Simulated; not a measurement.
# KScS2: a trial structure relaxed, part 2 of 2

Where does KScS2 go from the start given, CaFeO2 type (P4/mmm, No. 123)?

DFT PBE, scalar-relativistic, plane waves, PAW.

## 4. The relaxation (candidate A)

Contents of input.yaml:

```yaml
crystal:
  lattice:
    - [4.9821850186, 0.0, 0.0]
    - [0.0, 4.9821850186, 0.0]
    - [0.0, 0.0, 4.4105849495]
  atoms:
    - { symbol: K, position: [0.5, 0.5, 0.5] }
    - { symbol: Sc, position: [0.0, 0.0, 0.0] }
    - { symbol: S, position: [0.5, 0.0, 0.0] }
    - { symbol: S, position: [0.0, 0.5, 0.0] }
basis:
  ecutwfc: 420
kpoints:
  mp_grid: { grid: [10, 10, 10] }
hamiltonian:
  xc: pbe
scf:
  occupations: { method: gaussian, width: 0.1 }
output:
  forces: true
  stress: true
  eigenvalues: true
  write_density: true
  write_potential: true
  elf: true
  volumetric_format: npy
relax:
  adjacent_minimum: "off"
  f_tol: 0.01
  max_steps: 80
  cell: { stress_tol: 0.05 }
```

Started as:

```sh
$ dft run input.yaml --threads 1 --pin off --max-ram 2560MiB --backend cpu --events-out ev --progress --plain --runs-dir out
```

Output (excerpt; [...] marks lines left out):

```text
Warning: RAYON_NUM_THREADS=1 ignored (pool sized by the plan → 1); use --threads N
[...]
Pseudopotentials: kind: paw
Pseudopotential: K, paw, valence charge 9, recommended cutoff 420 eV (normal), K.paw
Pseudopotential: Sc, paw, valence charge 11, recommended cutoff 420 eV (normal), Sc.paw
Pseudopotential: S, paw, valence charge 6, recommended cutoff 420 eV (normal), S.paw
Functional definition: PBE
[...]
Crystal: 4 atoms, lattice volume = 109.480 Å³
Basis set: ecut = 420 eV, 2123 PW (Γ), exchange–correlation on 72×72×60 points (8 copies of the dense FFT grid, shifted against one another)
Bands: 20, of which v1, the nominal top of the filled ones, is band 16 counted from 1 (15 counted from 0)
Symmetry: 16 space group operations
Space group: P4/mmm (ITA 123), of the structure as read, at distance tolerance 4.8e-5 Å
k-points: 126 of 1000
[...]
--- Band table (eV; the first three rows and the last of 126) ---
  k-point 0: bands = ["-45.2587", "-24.4526", "-24.1349", "-23.7463", "-23.7463", "-8.0055", "-8.0055", "-7.8903", "-7.2124", "-6.3660", "2.1922", "2.1922", "3.1965", "4.1196", "4.4994", "4.4994", "4.8122", "5.9636", "6.1723", "6.1723"]
[...]
--- Relaxed structure (3 steps of the walk, 3 accepted, 1 SCFs on fresh bases) ---
  F+E_penalty+E_count = -5482.88252448 eV   max|allowed force component| = 3.821e-30 eV/Å   (the final SCF, on the basis selected at the relaxed cell)
  cell:  # Å, volume = 110.1029 Å³
    - [4.985697321848547, -1.3538965406355403e-33, 1.3538965406355403e-33]
    - [-9.527420100768617e-34, 4.985697321848547, 1.0028863263966965e-34]
    - [1.2873482648855897e-33, 8.878263895762688e-35, 4.429422247485051]
  atoms:
    - { symbol: K, position: [0.5, 0.5, 0.5] }
    - { symbol: Sc, position: [9.239391673803382e-36, 2.3216448945409927e-36, 1.0021026257736748e-36] }
    - { symbol: S, position: [0.5, -7.795441800369347e-36, -2.366667903422942e-36] }
    - { symbol: S, position: [-1.325980112532559e-35, 0.5, 1.9189199216942853e-37] }
```

Wall time 70 s (1 thread of Arm Neoverse V1, shared host); peak memory 0.53 GiB.

Step by step:

```
step  energy from step 1 (eV/cell)  largest force component (eV/Å)  pressure (GPa)  volume (Å³)
   1                        0.0000                          0.0000            0.14       109.48
   2                       -0.0002                          0.0000            0.03       109.86
   3                       -0.0003                          0.0000            0.00       110.10
   4                       -0.0003                          0.0000            0.00       110.10
```

Step 1 is the start. Step 4 repeats the geometry before it on a plane-wave basis chosen anew for that cell, so its energy need not be comparable with the rows above.

|  | before | after | change |
| --- | --- | --- | --- |
| a (Å) | 4.982 | 4.986 | +0.1 % |
| b (Å) | 4.982 | 4.986 | +0.1 % |
| c (Å) | 4.411 | 4.429 | +0.4 % |
| volume (Å³/atom) | 27.37 | 27.53 | +0.6 % |
| shortest distance (Å) | 2.491 | 2.493 | +0.1 % |
| space group (0.01 Å) | P4/mmm | P4/mmm | same |

The run keeps the 16 symmetry operations of the start, so it could not have lowered the symmetry.

Density in a lattice plane of the grid's cell (edges 4.99 and 4.99 Å, at 0.000 of the third edge), which holds Sc and S.

Ten even steps from ' ' (0.02 e/Å³) to '@' (7.36 e/Å³):
```
@@%%**--..      ......      ......      ..--**%%
**++--..          ..............          ..--++
::....              ..........              ....
                                                
                                                
                                                
......                                      ....
........                                  ......
  ......                                  ......
    ......                              ......  
  ......                                  ......
........                                  ......
......                                      ....
                                                
                                                
                                                
::....              ..........              ....
**++--..          ..............          ..--++
@@%%**--..      ......      ......      ..--**%%
@@@@##==..      ......      ......      ..==##@@
```
Columns run along the first of these edges and rows up along the second, over one cell in 24 and 20 even steps from the bottom left corner. Atoms in the plane (fractional): Sc at (0.00, 0.00), S at (0.50, 1.00), S at (1.00, 0.50).

ELF in the same plane.

Values, 12 rows by 12 columns:
```
0.61 0.72 0.27 0.39 0.85 0.76 0.49 0.76 0.85 0.39 0.27 0.72
0.47 0.27 0.07 0.28 0.74 0.86 0.87 0.86 0.74 0.28 0.07 0.27
0.41 0.39 0.28 0.15 0.33 0.66 0.75 0.66 0.33 0.15 0.28 0.39
0.85 0.85 0.74 0.33 0.09 0.17 0.29 0.17 0.09 0.33 0.74 0.85
0.44 0.76 0.86 0.66 0.17 0.03 0.03 0.03 0.17 0.66 0.86 0.76
0.01 0.49 0.87 0.75 0.29 0.03 0.01 0.03 0.29 0.75 0.87 0.49
0.44 0.76 0.86 0.66 0.17 0.03 0.03 0.03 0.17 0.66 0.86 0.76
0.85 0.85 0.74 0.33 0.09 0.17 0.29 0.17 0.09 0.33 0.74 0.85
0.41 0.39 0.28 0.15 0.33 0.66 0.75 0.66 0.33 0.15 0.28 0.39
0.47 0.27 0.07 0.28 0.74 0.86 0.87 0.86 0.74 0.28 0.07 0.27
0.61 0.72 0.27 0.39 0.85 0.76 0.49 0.76 0.85 0.39 0.27 0.72
0.00 0.61 0.47 0.41 0.85 0.44 0.01 0.44 0.85 0.41 0.47 0.61
```
Columns run along the first of these edges and rows up along the second, over one cell in 12 and 12 even steps from the bottom left corner. Atoms in the plane (fractional): Sc at (0.00, 0.00), S at (0.50, 1.00), S at (1.00, 0.50).

Both are smooth fields of the valence electrons: close to the nuclei they are not physical.

The highest ELF values outside the cores: 0.87 in the shell around S, 0.9 Å from S.

## 5. Changing settings: chi_scale 0.3

Changes to input.yaml since step 4:

```diff
@@ -18,10 +18,7 @@
   occupations: { method: gaussian, width: 0.1 }
+  initial_density: { chi_scale: 0.3 }
 output:
   forces: true
+  eigenvalues: true
   stress: true
-  eigenvalues: true
-  write_density: true
-  write_potential: true
-  elf: true
-  volumetric_format: npy
 relax:
```

Started as:

```sh
$ dft run input.yaml --threads 1 --pin off --max-ram 2560MiB --backend cpu --events-out ev --progress --plain --runs-dir out
```

Output (excerpt; [...] marks lines left out):

```text
Warning: RAYON_NUM_THREADS=1 ignored (pool sized by the plan → 1); use --threads N
[...]
[... 5 set-up lines as earlier in the session ...]
[...]
Crystal: 4 atoms, lattice volume = 109.480 Å³
Basis set: ecut = 420 eV, 2123 PW (Γ), exchange–correlation on 72×72×60 points (8 copies of the dense FFT grid, shifted against one another)
Bands: 20, of which v1, the nominal top of the filled ones, is band 16 counted from 1 (15 counted from 0)
[... 2 set-up lines as earlier in the session ...]
k-points: 126 of 1000
[...]
--- Band table (eV; the first three rows and the last of 126) ---
  k-point 0: bands = ["-45.2586", "-24.4526", "-24.1349", "-23.7463", "-23.7463", "-8.0055", "-8.0055", "-7.8903", "-7.2124", "-6.3660", "2.1922", "2.1922", "3.1965", "4.1196", "4.4994", "4.4994", "4.8122", "5.9636", "6.1723", "6.1723"]
[...]
--- Relaxed structure (3 steps of the walk, 3 accepted, 1 SCFs on fresh bases) ---
  F+E_penalty+E_count = -5482.88252450 eV   max|allowed force component| = 1.454e-30 eV/Å   (the final SCF, on the basis selected at the relaxed cell)
  cell:  # Å, volume = 110.1030 Å³
    - [4.985693759396069, -6.268039539979353e-34, 1.4040408569553751e-33]
    - [-1.7550510711942189e-34, 4.985693759396069, 2.005772652793393e-34]
    - [1.1985656259279629e-33, 1.7756527791525376e-34, 4.429429514066379]
  atoms:
    - { symbol: K, position: [0.5, 0.5, 0.5] }
    - { symbol: Sc, position: [9.069515218105259e-36, -1.0192587341887283e-36, -6.396399738980905e-38] }
    - { symbol: S, position: [0.5, 1.0570090576772038e-36, 1.0660666231636492e-37] }
    - { symbol: S, position: [-1.118353333345966e-35, 0.5, -6.396399738980773e-38] }
```

Wall time 75 s (1 thread of Arm Neoverse V1, shared host); peak memory 0.51 GiB.

```
    run     ending  energy change  pressure (GPa)  gap (eV)  force (eV/Å)  cycles  time
 step 4  converged              0             0.0      0.00          0.00       -  70 s
variant  converged   0.0 meV/atom             0.0      0.00          0.00       -  75 s
```

Same state: the changed start leaves the energy within 0.5 meV/atom.

## 6. What came out

What follows sums up all 2 parts.

Formation energies count from the elements, computed with the same settings in runs not shown here.

Rows marked E are candidates relaxed earlier by the same steps.

```
candidate                          start  space group at the end  atoms  volume (Å³/atom)  energy above the lowest (meV/atom)  gap on the mesh (eV)  formation energy (eV/atom)
        A  CaFeO2 type (P4/mmm, No. 123)                  P4/mmm      4             27.53                                 0.0                  0.00                      -1.291
       E1    LaMnSi2 type (Cmcm, No. 63)                    Cmcm      8             30.51                               185.4                  0.00                      -1.106
```

**Reading.** A (P4/mmm) is lowest, 185 meV/atom under E1. The ranking holds among these candidates alone. With -1.29 eV/atom the lowest lies under the elements, which doesn't yet make it stable against other compounds of them.
